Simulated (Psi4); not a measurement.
# SnH2Cl2 (SMILES [Cl][SnH2][Cl]) at wB97M-V/def2-SVPD (core potential)

Aim: the vertical electron affinity of SnH2Cl2 at wB97M-V/def2-SVPD (core potential), from 2 runs. 

The results are computed with Psi4 1.11.

### Step 1. The molecule

SnH2Cl2 has 5 atoms, charge 0, and is taken as a singlet. As SMILES, `[Cl][SnH2][Cl]`. Geometry: relaxed at PBE0-D4/def2-TZVP.

Bond lengths: Cl1–Sn2 2.316 Å, Sn2–Cl3 2.316 Å, Sn2–H4 1.695 Å, Sn2–H5 1.695 Å. Angles: Cl1–Sn2–Cl3 106.5°, Cl1–Sn2–H4 107.8°, Cl1–Sn2–H5 107.8°, Cl3–Sn2–H4 107.8°, Cl3–Sn2–H5 107.8°, H4–Sn2–H5 118.6°.

### Step 2. A single-point energy at wB97M-V/def2-SVPD (core potential)

File cl2h2sn.in:

```
memory 2.2 GB

molecule system {
  0 1
  Cl    -1.795300    -0.326200     1.206500
  Sn     0.192400    -0.102900     0.038600
  Cl    -0.250400     1.295500    -1.753900
  H      0.602200    -1.626300    -0.582100
  H      1.301000     0.686300     1.049400
  symmetry c1
  no_reorient
  no_com
}

set {
  basis def2-SVPD
  reference rks
  puream true
  e_convergence 1e-09
  d_convergence 1e-08
  scf_type pk
  dft_radial_points 99
  dft_spherical_points 590
}

energy("wb97m-v")
print_variables()
```

The run is started by

```sh
$ psi4 cl2h2sn.in cl2h2sn.out -n 1
```

cl2h2sn.out:

```text
[...]
    !!!  WARNING: ECP capability is in beta. Please check occupations closely.  !!!
[...]
  Running in c1 symmetry.
[...]
  Nuclear repulsion =  237.041522240700004
[...]
  Multiplicity = 1
[...]
  Nalpha       = 29
  Nbeta        = 29
[...]
    Number of basis functions: 102
[...]
   @RKS iter   1: -1135.52218091047871   -1.26972e+00   3.81735e-03 ADIIS/DIIS
[...]
   @RKS iter  11: -1135.59872059120084   -5.22959e-12   4.69313e-09 DIIS
[...]
    Orbital Energies [Eh]
    ---------------------
    Doubly Occupied:
       1A   -101.852110     2A   -101.852093     3A     -9.650179
       4A     -9.650176     5A     -7.360223     6A     -7.360211
       7A     -7.354180     8A     -7.354171     9A     -7.353930
      10A     -7.353925    11A     -5.321724    12A     -3.654929
      13A     -3.652812    14A     -3.648479    15A     -1.217400
      16A     -1.214054    17A     -1.209255    18A     -1.206977
      19A     -1.206672    20A     -0.946293    21A     -0.927174
      22A     -0.653579    23A     -0.491183    24A     -0.483504
      25A     -0.482841    26A     -0.430173    27A     -0.429105
      28A     -0.421320    29A     -0.412513
[...]
  @RKS Final Energy: -1135.59872059120084
   => Energetics <=
    Nuclear Repulsion Energy =            237.0415222407000044
    One-Electron Energy =               -2120.0081449205517856
    Two-Electron Energy =                 803.7847455672583692
    DFT Exchange-Correlation Energy =     -56.6477060062855173
    Empirical Dispersion Energy =           0.0000000000000000
    VV10 Nonlocal Energy =                  0.2308625276782929
    Total Energy =                      -1135.5987205912006175
[...]
 Multipole Moments:
 ------------------------------------------------------------------------------------
     Multipole            Electronic (a.u.)      Nuclear  (a.u.)        Total (a.u.)
 ------------------------------------------------------------------------------------
 L = 1.  Multiply by 2.5417464519 to convert [e a0] to [Debye]
 Dipole X            :         55.0797742          -54.1234570            0.9563173
 Dipole Y            :        -25.5470912           25.0847915           -0.4622997
 Dipole Z            :         15.3433632          -15.0975889            0.2457742
 Magnitude           :                                                    1.0902608
[...]
```

Run time: 77 s. Hardware: 1 thread of AMD EPYC 7R43 (Zen 3), shared host; peak memory 1.1 GiB.

### Step 3. The doublet anion at the same level

File input.dat:

```
memory 2200 MB

molecule {
  -1 2
  Cl    -1.795300    -0.326200     1.206500
  Sn     0.192400    -0.102900     0.038600
  Cl    -0.250400     1.295500    -1.753900
  H      0.602200    -1.626300    -0.582100
  H      1.301000     0.686300     1.049400
  units angstrom
  symmetry c1
  no_reorient
  no_com
}

set basis def2-SVPD
set reference uks
set puream true
set e_convergence 1e-09
set d_convergence 1e-08
set scf_type pk
set dft_radial_points 99
set dft_spherical_points 590
set maxiter 100

e_tot = energy("wb97m-v")
```

The run is started by

```sh
$ psi4 -i input.dat -o output.dat -n 1
```

output.dat:

```text
[...]
    !!!  WARNING: ECP capability is in beta. Please check occupations closely.  !!!
[...]
  Running in c1 symmetry.
[...]
  Nuclear repulsion =  237.041522240700004
[...]
  Multiplicity = 2
[...]
  Nalpha       = 30
  Nbeta        = 29
[...]
    Number of basis functions: 102
[...]
   @UKS iter   1: -1135.38560548550072   -1.13315e+00   5.48193e-03 DIIS/ADIIS
[...]
   @UKS iter  20: -1135.58787026298887   -2.06910e-11   5.18408e-09 DIIS
[...]
   @S^2 Observed:                7.522302999E-01
[...]
    Orbital Energies [Eh]
    ---------------------
    Alpha Occupied:
       1A   -101.656260     2A   -101.656239     3A     -9.455870
       4A     -9.455856     5A     -7.165279     6A     -7.165262
       7A     -7.160374     8A     -7.160356     9A     -7.160193
      10A     -7.160178    11A     -5.097378    12A     -3.431501
      13A     -3.427765    14A     -3.423721    15A     -0.995950
      16A     -0.993196    17A     -0.986479    18A     -0.985134
      19A     -0.983992    20A     -0.758534    21A     -0.741166
      22A     -0.464799    23A     -0.303473    24A     -0.302470
      25A     -0.299851    26A     -0.248883    27A     -0.248180
      28A     -0.241989    29A     -0.229189    30A      0.008423
    Alpha Virtual:
[...]
  @UKS Final Energy: -1135.58787026298887
   => Energetics <=
    Nuclear Repulsion Energy =            237.0415222407000044
    One-Electron Energy =               -2131.6396638552587319
    Two-Electron Energy =                 815.5432042999165105
    DFT Exchange-Correlation Energy =     -56.7656990477559873
    Empirical Dispersion Energy =           0.0000000000000000
    VV10 Nonlocal Energy =                  0.2327660994095214
    Total Energy =                      -1135.5878702629888721
[...]
 Multipole Moments:
 ------------------------------------------------------------------------------------
     Multipole            Electronic (a.u.)      Nuclear  (a.u.)        Total (a.u.)
 ------------------------------------------------------------------------------------
 L = 1.  Multiply by 2.5417464519 to convert [e a0] to [Debye]
 Dipole X            :         54.7918620          -54.1234570            0.6684050
 Dipole Y            :        -25.3891091           25.0847915           -0.3043176
 Dipole Z            :         15.2898708          -15.0975889            0.1922818
 Magnitude           :                                                    0.7591750
[...]
```

Run time: 2.6 min. Hardware: 1 thread of AMD EPYC 7R43 (Zen 3), shared host; peak memory 1.1 GiB.

### Step 4. Results

Level: wB97M-V/def2-SVPD (core potential).

```
                                         quantity           value
                    singlet SnH2Cl2: total energy  -1135.59872 Eh
                   singlet SnH2Cl2: dipole moment          2.77 D
                     singlet SnH2Cl2: HOMO energy       -11.23 eV
                     singlet SnH2Cl2: LUMO energy         0.23 eV
                   singlet SnH2Cl2: HOMO–LUMO gap        11.46 eV
                      doublet anion: total energy  -1135.58787 Eh
doublet anion: HOMO energy (highest over α and β)         0.23 eV
 doublet anion: LUMO energy (lowest over α and β)         4.36 eV
                              doublet anion: ⟨S²⟩           0.752
vertical electron affinity (to the doublet anion)       -0.295 eV
```

The anion lies 0.30 eV (28.5 kJ/mol) above the neutral: the electron isn't bound at this level, and such a value depends on the basis. The HOMO (doublet anion) lies at positive energy, 0.23 eV; only total energies tell whether the electron is bound.
